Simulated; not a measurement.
# Cs2Pt: properties of a relaxed candidate, part 2 of 2

This session takes a relaxed cell of Cs2Pt and sets out to measure the bulk modulus from energies at several volumes.

DFT PBE, scalar-relativistic, plane waves, PAW. The steps go on from the part before.

### Step 9. Why it ended so

After 2 cycles the loop was ended unconverged. The density residual dr2 fell from 0.164 to 0.0391 eV (threshold 1.0e-7) and was still falling. Nothing that it prints is a result.

In the input, scf.max_iter is 2. The run was allowed too few self-consistency cycles to reach its threshold.

Fix: delete scf.max_iter (the default then holds).

### Step 10. The cell scaled to 0.91 of its volume

Contents of input.yaml:

```yaml
crystal:
  lattice:
    - [5.1959162324, 0.0, 0.0]
    - [-2.5979581162, 4.4997954532, 0.0]
    - [0.0, 0.0, 6.4287767606]
  atoms:
    - { symbol: Cs, position: [0.3333333333, 0.6666666667, 0.7333498064] }
    - { symbol: Cs, position: [0.6666666667, 0.3333333333, 0.2666501936] }
    - { symbol: Pt, position: [0.0, 0.0, 0.5] }
basis:
  ecutwfc: 420
kpoints:
  mp_grid: { grid: [6, 6, 4] }
hamiltonian:
  xc: pbe
scf:
  occupations: { method: gaussian, width: 0.02 }
output:
  forces: true
  stress: true
  eigenvalues: true
relax:
  adjacent_minimum: "off"
  f_tol: 0.01
  max_steps: 30
  cell: { stress_tol: 0.1, fix: [volume] }
```

Started as:

```sh
$ dft run input.yaml --threads 1 --pin off --max-ram 3072MiB --backend cpu --events-out ev --progress --plain --runs-dir out
```

Log, shortened:

```text
[...]
relax step   6: F+E_penalty+E_count = -23864.43561459 eV  Δ(F+E_penalty+E_count) = +7.480e-6 eV  max|allowed force component| = 2.116e-3 eV/Å  Δτ_max = 0.0000 Å  P = +0.215 GPa  Ω = 150.308 Å³  fix = [volume]  reactions: volume +0.215 GPa  stress off target by 1.49e-2 GPa on what of the [...]
SCF converged after 5 iterations
Free energy (F): -23864.435615 eV
[...]
E sigma→0 (E₀):  -23864.435615 eV
[...]
  cell:  # Å, volume = 150.3084 Å³
    - [5.244738377419757, 3.3877709949709716e-33, -6.200795777860458e-18]
    - [-2.6223691887098783, 4.542076671048687, 3.1003978889302287e-18]
    - [-7.67208900430979e-18, -6.209783754825797e-34, 6.309645627631906]
  atoms:
    - { symbol: Cs, position: [0.3333333333333333, 0.6666666666666666, 0.7397002712718] }
    - { symbol: Cs, position: [0.6666666666666666, 0.3333333333333333, 0.26029972872819995] }
    - { symbol: Pt, position: [-9.62964972193618e-35, 9.511197487476111e-36, 0.49999999999999994] }
```

Wall time 40 s (1 thread of Intel Xeon Platinum 8259CL at 2.50GHz (Skylake/Cascade Lake), shared host); peak memory 0.49 GiB.

### Step 11. Variant: dr2_threshold 1.0e-09, preconditioner kerker

Contents of input.yaml:

```yaml
crystal:
  lattice:
    - [5.2447383774, 0.0, 0.0]
    - [-2.6223691887, 4.542076671, 0.0]
    - [0.0, 0.0, 6.3096456276]
  atoms:
    - { symbol: Cs, position: [0.3333333333, 0.6666666667, 0.7397002713] }
    - { symbol: Cs, position: [0.6666666667, 0.3333333333, 0.2602997287] }
    - { symbol: Pt, position: [0.0, 0.0, 0.5] }
basis:
  ecutwfc: 420
kpoints:
  mp_grid: { grid: [6, 6, 4] }
hamiltonian:
  xc: pbe
scf:
  occupations: { method: gaussian, width: 0.02 }
  convergence: { dr2_threshold: 1.0e-09 }
  mixing: { preconditioner: kerker }
output:
  forces: true
  eigenvalues: true
  stress: true
```

Started as:

```sh
$ dft run input.yaml --threads 1 --pin off --max-ram 3072MiB --backend cpu --events-out ev --progress --plain --runs-dir out
```

Log, shortened:

```text
Warning: output.stress: scf.convergence.dr2_threshold = 1e-9 eV is looser than the 3e-10 eV advised for a printed stress (1e-10 eV for each atom of the cell: 3). What an SCF threshold leaves in a stress goes as its square root, and in the free energy as the threshold itself, and one [...]
Warning: RAYON_NUM_THREADS=1 ignored (pool sized by the plan → 1); use --threads N
[...]
[... 3 set-up lines as earlier in the session ...]
[...]
SCF converged after 11 iterations
Free energy (F): -23864.435615 eV
[...]
E sigma→0 (E₀):  -23864.435615 eV
Fermi energy:    5.589122 eV
[...]
--- Forces (eV/Å), atoms counted from 1 ---
  atom   1  Cs    -0.00000000    -0.00000000     0.00211467
  atom   2  Cs    -0.00000000     0.00000000    -0.00211467
  atom   3  Pt     0.00000000     0.00000000     0.00000000
[...]
--- Stress (GPa, compression-positive) ---
        0.222208      -0.000000       0.000000
       -0.000000       0.222208       0.000000
        0.000000      -0.000000       0.199850
  P = ⅓ Tr σ = 0.2148 GPa (2.148 kbar)
--- Band table (eV; the first three rows and the last of 24) ---
[... band rows left out ...]
[...]
```

Run time: 7.8 s. Hardware: 1 thread of Intel Xeon Platinum 8259CL at 2.50GHz (Skylake/Cascade Lake), shared host; peak memory 0.46 GiB.

| run | ending | energy change | pressure (GPa) | gap (eV) | force (eV/Å) | cycles | time |
| --- | --- | --- | --- | --- | --- | --- | --- |
| step 10 | converged | 0 | 0.2 | 1.06 | 0.00 | - | 40 s |
| variant | converged | 0.0 meV/atom | 0.2 | 1.06 | 0.00 | 11 | 7.8 s |

With the changed convergence setting and mixing the energy agrees within 0.5 meV/atom.

### Step 12. Volume × 1.10

Contents of input.yaml:

```yaml
crystal:
  lattice:
    - [5.3376782594, 0.0, 0.0]
    - [-2.6688391297, 4.6225649699, 0.0]
    - [0.0, 0.0, 7.3637516888]
  atoms:
    - { symbol: Cs, position: [0.3333333333, 0.6666666667, 0.7087189195] }
    - { symbol: Cs, position: [0.6666666667, 0.3333333333, 0.2912810805] }
    - { symbol: Pt, position: [0.0, 0.0, 0.5] }
basis:
  ecutwfc: 420
kpoints:
  mp_grid: { grid: [6, 6, 4] }
hamiltonian:
  xc: pbe
scf:
  occupations: { method: gaussian, width: 0.02 }
output:
  forces: true
  stress: true
  eigenvalues: true
relax:
  adjacent_minimum: "off"
  f_tol: 0.01
  max_steps: 30
  cell: { stress_tol: 0.1, fix: [volume] }
```

Started as:

```sh
$ dft run input.yaml --threads 1 --pin off --max-ram 3072MiB --backend cpu --events-out ev --progress --plain --runs-dir out
```

Log, shortened:

```text
Warning: RAYON_NUM_THREADS=1 ignored (pool sized by the plan → 1); use --threads N
[...]
[... 4 set-up lines as earlier in the session ...]
[...]
Crystal: 3 atoms, lattice volume = 181.691 Å³
[...]
  cell:  # Å, volume = 181.6915 Å³
    - [5.284033191586237, 1.5125164776072015e-35, 0.0]
    - [-2.6420165957931183, 4.576106978353847, -1.047902154600315e-34]
    - [0.0, -1.6693094225625592e-34, 7.5140286344069125]
  atoms:
    - { symbol: Cs, position: [0.3333333333333333, 0.6666666666666666, 0.701656815554805] }
    - { symbol: Cs, position: [0.6666666666666666, 0.3333333333333333, 0.2983431844451951] }
    - { symbol: Pt, position: [-2.3146480085967215e-36, -4.629296017193443e-36, 0.5000000000000001] }
```

It took 52 s on 1 thread of Intel Xeon Platinum 8259CL at 2.50GHz (Skylake/Cascade Lake), shared host; peak memory 0.52 GiB.

Step by step:

| step | E - E(step 1) (eV/cell) | largest force component (eV/Å) | pressure (GPa) | volume (Å³) |
| --- | --- | --- | --- | --- |
| 1 | 0.0000 | 0.0752 | -0.35 | 181.69 |
| 2 | -0.0034 | 0.0345 | -0.24 | 181.69 |
| 3 | -0.0050 | 0.0086 | -0.11 | 181.69 |
| 4 | -0.0054 | 0.0115 | -0.08 | 181.69 |
| 5 | -0.0061 | 0.0001 | -0.07 | 181.69 |
| 6 | -0.0060 | 0.0001 | -0.07 | 181.69 |

Step 1 is the start. Step 6 repeats the geometry before it on a plane-wave basis chosen anew for that cell, so its energy need not be comparable with the rows above.

|  | before | after | change |
| --- | --- | --- | --- |
| a (Å) | 5.338 | 5.284 | -1.0 % |
| b (Å) | 5.338 | 5.284 | -1.0 % |
| c (Å) | 7.364 | 7.514 | +2.0 % |
| volume (Å³/atom) | 60.56 | 60.56 | 0.0 % |
| shortest distance (Å) | 3.444 | 3.406 | -1.1 % |
| space group (0.01 Å) | P-3m1 | P-3m1 | same |

Forces and stress were held to the start's 12 operations: a distortion of lower symmetry was not tested.

### Step 13. The cell scaled to 0.88 of its volume

Contents of input.yaml:

```yaml
crystal:
  lattice:
    - [5.1864586827, 0.0, 0.0]
    - [-2.5932293414, 4.4916049749, 0.0]
    - [0.0, 0.0, 6.2395326507]
  atoms:
    - { symbol: Cs, position: [0.3333333333, 0.6666666667, 0.7397002713] }
    - { symbol: Cs, position: [0.6666666667, 0.3333333333, 0.2602997287] }
    - { symbol: Pt, position: [0.0, 0.0, 0.5] }
basis:
  ecutwfc: 420
kpoints:
  mp_grid: { grid: [6, 6, 4] }
hamiltonian:
  xc: pbe
scf:
  occupations: { method: gaussian, width: 0.02 }
output:
  forces: true
  stress: true
  eigenvalues: true
relax:
  adjacent_minimum: "off"
  f_tol: 0.01
  max_steps: 30
  cell: { stress_tol: 0.1, fix: [volume] }
```

Started as:

```sh
$ dft run input.yaml --threads 1 --pin off --max-ram 3072MiB --backend cpu --events-out ev --progress --plain --runs-dir out
```

Log, shortened:

```text
[...]
relax step   6: F+E_penalty+E_count = -23864.42761251 eV  Δ(F+E_penalty+E_count) = +1.089e-5 eV  max|allowed force component| = 2.307e-3 eV/Å  Δτ_max = 0.0000 Å  P = +0.345 GPa  Ω = 145.353 Å³  fix = [volume]  reactions: volume +0.345 GPa  stress off target by 1.18e-2 GPa on what of the [...]
SCF converged after 5 iterations
Free energy (F): -23864.427613 eV
[...]
E sigma→0 (E₀):  -23864.427613 eV
[...]
  cell:  # Å, volume = 145.3532 Å³
    - [5.2393510045329235, 2.916194181141519e-11, 1.6781105595754587e-18]
    - [-2.6196755022917166, 4.537411069254448, -1.0787615100999005e-29]
    - [2.018839109399213e-18, 1.1655773032621765e-18, 6.114189820266014]
  atoms:
    - { symbol: Cs, position: [0.3333333333333333, 0.6666666666666666, 0.7460058150379439] }
    - { symbol: Cs, position: [0.6666666666666667, 0.3333333333333333, 0.25399418496205606] }
    - { symbol: Pt, position: [-4.81482486096809e-35, 2.407412430484045e-35, 0.5] }
```

Run time: 39 s. Hardware: 1 thread of Intel Xeon Platinum 8259CL at 2.50GHz (Skylake/Cascade Lake), shared host; peak memory 0.48 GiB.

### Step 14. Energy against volume

```
volume (Å³/atom)  energy above the lowest point (meV/atom)  pressure (GPa)  gap on the mesh (eV)
          48.451                                       5.0            0.35                  1.12
          50.103                                       2.4            0.21                  1.06
          51.755                                       0.9            0.12                  1.01
          53.406                                       0.2            0.02                  0.96
          55.058                                       0.0           -0.01                  0.92
          56.710                                       0.2           -0.02                  0.89
          58.362                                       0.6           -0.04                  0.87
          60.564                                       1.3           -0.07                  0.84
```

### Step 15. Results

What follows sums up all 2 parts.

| quantity | value |
| --- | --- |
| equilibrium volume of the fit | 54.86 Å³/atom |
| bulk modulus | 1 GPa |
| its pressure derivative | 14.3 |

What this shows: The fit puts the minimum at 54.86 Å³/atom with B = 1 GPa and B' = 14.3. B' = 14.3 lies outside the usual range of about 3 to 6, so take the fit with care. The gap on the mesh goes from 1.12 eV at the smallest volume to 0.84 eV at the largest. Spin-orbit coupling is left out, which matters for the bands of Pt.
